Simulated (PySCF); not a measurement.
# C₇H₉NO: runs on many settings

Aim: see how C₇H₉NO (`C=C(C)C#CC(=O)NC`) answers to the choice of functional, basis, grid and SCF options, and what happens with inputs that are wrong on purpose.

The runs use PySCF 2.14.0, with density-fitted response routines of our own; the level of theory stands in each step. All values are computed, except where a source is named. Atoms are numbered from 0 throughout.

**1. The molecule as given**

18 atoms, charge 0, multiplicity 1; geometry from: GFN2-xTB.

Bonds of the start (Å): C0–C1 1.33, C1–C2 1.50, C1–C3 1.42, C3–C4 1.21, C4–C5 1.44, C5–O6 1.21, C5–N7 1.36, N7–C8 1.44, C0–H9 1.08, C0–H10 1.08, C2–H11 1.09, C2–H12 1.09, C2–H13 1.09, N7–H14 1.01, C8–H15 1.09, C8–H16 1.09, C8–H17 1.09.

**2. Shielding tensors: PBE0/pcSseg-1**

What the job is given:

```
{"job": {"kind": "nmr", "xc": "PBE0", "basis": "pcSseg-1"}, "charge": 0, "multiplicity": 1}
C     -2.768686     1.083067    -1.308041
C     -2.311185     0.198609    -0.423635
C     -3.190711    -0.611648     0.479999
C     -0.922822    -0.040740    -0.286875
C      0.262328    -0.238551    -0.173068
C      1.649230    -0.588576     0.015963
O      2.009973    -1.526096     0.697771
N      2.496170     0.236581    -0.651526
C      3.924587     0.054397    -0.626694
H     -3.823224     1.267025    -1.422898
H     -2.105380     1.645190    -1.942968
H     -4.238266    -0.382336     0.302869
H     -3.021689    -1.674515     0.310937
H     -2.949644    -0.401476     1.521381
H      2.118701     0.994877    -1.197079
H      4.128887    -0.809449     0.004567
H      4.422405     0.932896    -0.210506
H      4.310566    -0.132938    -1.631374
```

With the program's defaults for keys left out, this is: GIAO PBE0/pcSseg-1 NMR shielding, non-relativistic, gas phase.

Command:

```
> OMP_NUM_THREADS=1 python probes_run.py task.json out
```

This one command runs all jobs of the session in turn.

Standard output:

```text
coarse grid: 15336 points
cycle   1  E = -401.3279713743  dE =  1.481e+00  |g| = 8.787e-01  |ddm| = 4.099e+00
cycle   2  E = -400.7301098903  dE =  5.979e-01  |g| = 1.921e+00  |ddm| = 3.505e+00
cycle   3  E = -401.4745198277  dE = -7.444e-01  |g| = 2.406e-01  |ddm| = 2.825e+00
cycle   4  E = -401.4869435498  dE = -1.242e-02  |g| = 8.752e-02  |ddm| = 2.832e-01
cycle   5  E = -401.4882274161  dE = -1.284e-03  |g| = 3.846e-02  |ddm| = 7.660e-02
cycle   6  E = -401.4885421474  dE = -3.147e-04  |g| = 1.268e-02  |ddm| = 3.790e-02
cycle   7  E = -401.4885762623  dE = -3.411e-05  |g| = 5.034e-03  |ddm| = 1.186e-02
cycle   8  E = -401.4885818801  dE = -5.618e-06  |g| = 1.192e-03  |ddm| = 4.458e-03
final grid: 149008 points
cycle   9  E = -401.5513940850  dE = -2.365e-05  |g| = 1.296e-02  |ddm| = 7.271e-02
cycle  10  E = -401.5513030184  dE =  9.107e-05  |g| = 2.499e-02  |ddm| = 3.525e-02
cycle  11  E = -401.5514279364  dE = -1.249e-04  |g| = 2.984e-03  |ddm| = 2.536e-02
cycle  12  E = -401.5514298845  dE = -1.948e-06  |g| = 2.628e-04  |ddm| = 2.565e-03
cycle  13  E = -401.5514298982  dE = -1.367e-08  |g| = 1.143e-04  |ddm| = 4.085e-04
cycle  14  E = -401.5514299004  dE = -2.217e-09  |g| = 6.504e-05  |ddm| = 1.328e-04
cycle  15  E = -401.5514299014  dE = -1.026e-09  |g| = 1.644e-05  |ddm| = 6.110e-05
cycle  16  E = -401.5514299015  dE = -5.480e-11  |g| = 5.415e-06  |ddm| = 1.957e-05
converged SCF energy = -401.5514299015

GIAO shielding tensors (ppm)
atom      isotropic    diamagn.    paramagn.     s11        s22        s33       span
  0 C       52.718     252.178    -199.459    -64.477     73.213    149.419    213.896
  1 C       52.523     266.393    -213.869    -62.130     59.572    160.128    222.258
  2 C      160.520     244.499     -83.979    146.311    148.146    187.103     40.792
  3 C       96.337     258.749    -162.412     12.933     15.716    260.363    247.430
  4 C       94.190     255.018    -160.828     16.204     40.597    225.768    209.564
  5 C       32.199     254.570    -222.371    -62.190     65.863     92.924    155.114
  6 O      -80.235     404.020    -484.254   -401.923   -201.112    362.331    764.254
  7 N      137.553     332.170    -194.617     37.661    155.972    219.027    181.366
  8 C      160.941     239.809     -78.867    130.725    165.353    186.745     56.020
  9 H       25.899      29.565      -3.666     22.688     25.148     29.862      7.175
 10 H       25.936      33.124      -7.189     22.431     24.746     30.629      8.197
 11 H       29.856      27.866       1.990     25.885     28.392     35.291      9.406
 12 H       29.505      28.316       1.189     25.738     28.322     34.455      8.717
 13 H       29.545      28.848       0.697     25.865     28.279     34.491      8.627
 14 H       26.858      38.054     -11.196     20.175     29.556     30.843     10.668
 15 H       27.203      27.424      -0.221     22.920     27.563     31.125      8.204
 16 H       29.227      26.152       3.075     23.674     27.508     36.499     12.825
 17 H       29.222      25.617       3.605     23.628     27.542     36.497     12.869
```

Run time: 26 s. Hardware: 1 thread of Arm Neoverse V2, shared host; peak memory 0.86 GiB.

The references, computed at this level on geometries of the same kind, shield at (ppm): 1H TMS 31.72, 13C TMS 186.9, 15N NH3 267.7, 17O H2O 336.1. Their shielding less the atom's gives the shift. The references are single molecules in the gas phase, so shifts against H2O, NH3, PH3, H3PO4 or CFCl3 are not on the usual liquid scales and can be off by tens of ppm. Atoms listed in one row are averaged.

```tsv
atoms	environment	σ (ppm)	δ (ppm)	δ scaled to CDCl3
C5	amide carbonyl carbon	32.2	154.7	149.1
C1	fully substituted alkene carbon	52.5	134.4	129.3
C0	terminal =CH2 carbon	52.7	134.2	129.1
C4	alkyne carbon	94.2	92.7	88.6
C3	alkyne carbon	96.3	90.6	86.5
C2	allylic methyl carbon	160.5	26.4	23.9
C8	methyl carbon bonded to N	160.9	26.0	23.4
H9	hydrogen on a terminal =CH2 carbon	25.90	5.82	5.59
H10	hydrogen on a terminal =CH2 carbon	25.94	5.78	5.56
H14	hydrogen on an amide-type nitrogen	26.86	4.86	–
H15, H16, H17	hydrogen on a methyl carbon bonded to N	28.55	3.17	3.09
H11, H12, H13	hydrogen on an allylic methyl carbon	29.64	2.08	2.07
O6	amide-type carbonyl oxygen	-80.2	416.3	–
N7	amide-type nitrogen	137.6	130.2	–
```

The scaled column applies a straight-line fit of computed shieldings to shifts measured in CDCl3 (root-mean-square error 0.16 ppm for H, 1.9 ppm for C).

The run also stored atomic charges by several schemes (e):

```tsv
atoms	Mulliken	IAO	Hirshfeld	ESP fit
C0	-0.03	-0.30	-0.09	-0.60
C1	-0.55	0.01	0.02	0.28
C2	-0.14	-0.42	-0.11	-0.43
C3	0.29	-0.01	-0.02	0.11
C4	-0.09	-0.11	-0.06	-0.53
C5	0.35	0.42	0.17	0.87
O6	-0.42	-0.49	-0.28	-0.54
N7	-0.53	-0.33	-0.10	-0.54
C8	-0.09	-0.32	-0.06	-0.12
```

Mayer bond orders: C0–C1 1.94, C1–C2 1.06, C1–C3 1.06, C3–C4 2.10, C4–C5 1.03, C5–O6 1.88, C5–N7 1.15, N7–C8 0.94.

**3. Ultraviolet spectrum: PBE0/def2-SVPD**

Settings changed since step 2:

```diff
@@ -1,2 +1,2 @@
-{"job": {"kind": "nmr", "xc": "PBE0", "basis": "pcSseg-1"}, "charge": 0, "multiplicity": 1}
+{"job": {"kind": "uv", "xc": "PBE0", "basis": "def2-SVPD", "nstates": 6, "ntriplets": 2}, "charge": 0, "multiplicity": 1}
 C     -2.768686     1.083067    -1.308041
```

Method: TDDFT PBE0/def2-SVPD, vertical, gas phase, core orbitals frozen in the response.

Standard output:

```text
coarse grid: 15336 points
cycle   1  E = -401.1102597683  dE =  1.400e+00  |g| = 8.432e-01  |ddm| = 1.149e+01
cycle   2  E = -400.5058140453  dE =  6.044e-01  |g| = 1.898e+00  |ddm| = 5.757e+00
cycle   3  E = -401.2532793687  dE = -7.475e-01  |g| = 2.206e-01  |ddm| = 3.517e+00
cycle   4  E = -401.2639411505  dE = -1.066e-02  |g| = 8.690e-02  |ddm| = 6.599e-01
cycle   5  E = -401.2652386106  dE = -1.297e-03  |g| = 4.075e-02  |ddm| = 1.866e-01
cycle   6  E = -401.2656126816  dE = -3.741e-04  |g| = 1.241e-02  |ddm| = 9.624e-02
cycle   7  E = -401.2656474500  dE = -3.477e-05  |g| = 4.495e-03  |ddm| = 2.486e-02
cycle   8  E = -401.2656520112  dE = -4.561e-06  |g| = 1.091e-03  |ddm| = 9.797e-03
final grid: 149008 points
cycle   9  E = -401.3272340138  dE = -2.800e-05  |g| = 1.204e-02  |ddm| = 2.096e-01
cycle  10  E = -401.3271525076  dE =  8.151e-05  |g| = 2.317e-02  |ddm| = 5.546e-02
cycle  11  E = -401.3272645656  dE = -1.121e-04  |g| = 2.851e-03  |ddm| = 3.335e-02
cycle  12  E = -401.3272664317  dE = -1.866e-06  |g| = 2.492e-04  |ddm| = 5.338e-03
cycle  13  E = -401.3272664437  dE = -1.205e-08  |g| = 1.244e-04  |ddm| = 1.110e-03
cycle  14  E = -401.3272664464  dE = -2.675e-09  |g| = 7.322e-05  |ddm| = 3.636e-04
cycle  15  E = -401.3272664478  dE = -1.362e-09  |g| = 1.640e-05  |ddm| = 1.453e-04
cycle  16  E = -401.3272664478  dE = -5.230e-11  |g| = 6.426e-06  |ddm| = 5.012e-05
converged SCF energy = -401.3272664478

Static polarisability (au): isotropic 104.233, principal 62.244 96.067 154.388

Singlet excitations
state   eV       nm        f      main configurations
  1   4.4901    276.1   0.00197   H-2->L 0.59, H-1->L 0.32
  2   5.0675    244.7   0.41249   H->L 0.86
  3   5.2575    235.8   0.00608   H-3->L 0.89
  4   5.3964    229.8   0.07781   H-1->L 0.58, H-2->L 0.32
  5   6.3544    195.1   0.00569   H->L+2 0.52, H->L+4 0.23, H->L+1 0.11
  6   6.5611    189.0   0.00027   H->L+1 0.77

Triplet excitations (Tamm-Dancoff, eV): 3.2287 4.1567
```

Run time: 45 s. Hardware: 1 thread of Arm Neoverse V2, shared host; peak memory 1.1 GiB.

The orbitals next to the gap, with their largest atomic shares:

```tsv
orbital	eV	atoms
HOMO−3	-8.49	C4 32 %, C3 28 %, O6 16 %
HOMO−2	-7.63	O6 51 %, N7 12 %, C4 10 %
HOMO−1	-7.58	O6 39 %, N7 27 %, C5 8 %
HOMO	-7.22	C0 24 %, C4 19 %, C1 16 %
LUMO	-1.54	C0 22 %, C1 14 %, C4 14 %
LUMO+1	0.44	H14 16 %, C4 12 %, C8 11 %
LUMO+2	0.64	C3 14 %, C4 14 %, C5 13 %
```

With each of the 6 states as a Gaussian band of 0.4 eV half-width at 1/e, the curve within the window shown has maxima at 243 nm (ε 19,000) L/(mol cm). Beyond the last state computed it falls off for lack of states. The curve at chosen wavelengths:

(nm, ε (L/mol/cm)): (181, 53), (187, 149), (192, 226), (198, 256), (203, 308), (209, 731), (214, 1777), (220, 4365), (225, 7746), (231, 12649), (236, 16299), (242, 18552), (247, 18043), (253, 15040), (258, 11556), (264, 7484), (269, 4782), (275, 2562), (280, 1436), (286, 682), (291, 358), (297, 164), (302, 86), (308, 41), (313, 23), (319, 11)

Ground-state properties from the same run:

```tsv
property	computed
dipole moment (D)	3.88
polarisability (Å³)	15.45
HOMO–LUMO gap (eV)	5.67
−ε(HOMO) (eV)	7.22
```

**4. NMR shieldings: BLYP/def2-SVPD**

Settings changed since step 3:

```diff
@@ -1,2 +1,2 @@
-{"job": {"kind": "uv", "xc": "PBE0", "basis": "def2-SVPD", "nstates": 6, "ntriplets": 2}, "charge": 0, "multiplicity": 1}
+{"job": {"kind": "nmr", "xc": "BLYP", "basis": "def2-SVPD", "pop": true, "scf": {"guess": "random", "max_cycle": 64}}, "charge": 0, "multiplicity": 1}
 C     -2.768686     1.083067    -1.308041
```

Level: GIAO BLYP/def2-SVPD NMR shielding, non-relativistic, gas phase.

Standard output:

```text
start from random orthonormal orbitals
final grid: 149008 points
cycle   1  E = -309.6207000664  dE = -2.465e+02  |g| = 1.169e+01  |ddm| = 4.212e+04
cycle   2  E = -260.8248112098  dE =  4.880e+01  |g| = 1.261e+01  |ddm| = 1.666e+03
cycle   3  E = -286.8172177686  dE = -2.599e+01  |g| = 1.031e+01  |ddm| = 3.367e+02
cycle   4  E = -232.7098220820  dE =  5.411e+01  |g| = 1.586e+01  |ddm| = 5.692e+02
cycle   5  E = -365.5209437497  dE = -1.328e+02  |g| = 7.781e+00  |ddm| = 5.382e+02
cycle   6  E = -389.2223031170  dE = -2.370e+01  |g| = 5.662e+00  |ddm| = 1.020e+02
cycle   7  E = -397.0724982171  dE = -7.850e+00  |g| = 2.923e+00  |ddm| = 6.335e+01
cycle   8  E = -382.4000000998  dE =  1.467e+01  |g| = 6.534e+00  |ddm| = 6.755e+01
cycle   9  E = -401.2138364101  dE = -1.881e+01  |g| = 1.204e+00  |ddm| = 2.555e+01
cycle  10  E = -400.6665283316  dE =  5.473e-01  |g| = 2.049e+00  |ddm| = 6.114e+00
cycle  11  E = -401.5674786233  dE = -9.010e-01  |g| = 5.414e-01  |ddm| = 3.592e+00
cycle  12  E = -401.6141152604  dE = -4.664e-02  |g| = 3.498e-01  |ddm| = 1.373e+00
cycle  13  E = -401.6412047158  dE = -2.709e-02  |g| = 1.439e-01  |ddm| = 8.787e-01
cycle  14  E = -401.6466336553  dE = -5.429e-03  |g| = 3.731e-02  |ddm| = 3.446e-01
cycle  15  E = -401.6469609800  dE = -3.273e-04  |g| = 1.352e-02  |ddm| = 1.286e-01
cycle  16  E = -401.6469686718  dE = -7.692e-06  |g| = 1.288e-02  |ddm| = 3.366e-02
cycle  17  E = -401.6470095582  dE = -4.089e-05  |g| = 2.129e-03  |ddm| = 2.643e-02
cycle  18  E = -401.6470106562  dE = -1.098e-06  |g| = 7.835e-04  |ddm| = 7.739e-03
cycle  19  E = -401.6470107705  dE = -1.143e-07  |g| = 3.095e-04  |ddm| = 1.820e-03
cycle  20  E = -401.6470107918  dE = -2.130e-08  |g| = 1.241e-04  |ddm| = 9.151e-04
cycle  21  E = -401.6470107956  dE = -3.892e-09  |g| = 4.799e-05  |ddm| = 3.297e-04
cycle  22  E = -401.6470107963  dE = -6.319e-10  |g| = 7.516e-06  |ddm| = 1.286e-04
converged SCF energy = -401.6470107963

GIAO shielding tensors (ppm)
atom      isotropic    diamagn.    paramagn.     s11        s22        s33       span
  0 C       69.535     303.601    -234.066    -30.840     84.812    154.634    185.474
  1 C       61.185     295.439    -234.255    -35.946     59.218    160.282    196.229
  2 C      163.399     262.606     -99.207    148.202    152.513    189.481     41.279
  3 C      106.837     179.459     -72.622     34.535     35.892    250.085    215.550
  4 C      103.523     239.846    -136.323     34.497     55.369    220.702    186.205
  5 C       45.455     287.587    -242.131    -33.819     73.279     96.906    130.725
  6 O      -36.262     385.463    -421.724   -337.087   -129.797    358.099    695.185
  7 N      142.569     295.517    -152.948     51.120    164.750    211.838    160.718
  8 C      163.573     247.328     -83.755    134.927    165.991    189.800     54.873
  9 H       26.286      28.890      -2.604     23.291     25.829     29.738      6.447
 10 H       26.306      45.937     -19.630     23.142     25.537     30.240      7.098
 11 H       30.039      16.723      13.316     26.544     29.057     34.516      7.972
 12 H       29.726      27.882       1.844     26.501     28.779     33.897      7.396
 13 H       29.772      31.763      -1.992     26.638     28.726     33.951      7.312
 14 H       26.735      47.130     -20.395     21.003     28.821     30.381      9.378
 15 H       27.267      32.031      -4.764     23.421     28.063     30.316      6.895
 16 H       29.437      28.329       1.108     24.410     27.904     35.998     11.588
 17 H       29.432      26.389       3.043     24.372     27.922     36.001     11.629
```

It took 74 s on 1 thread of Arm Neoverse V2, shared host; peak memory 0.87 GiB.

Despite a poor start guess, the SCF converged in 22 cycles.

In short: δ C5 141.6, C1 125.9, C0 117.5, C4 83.6, H9 5.66, H10 5.64 ppm.

[end of part 1 of 2]
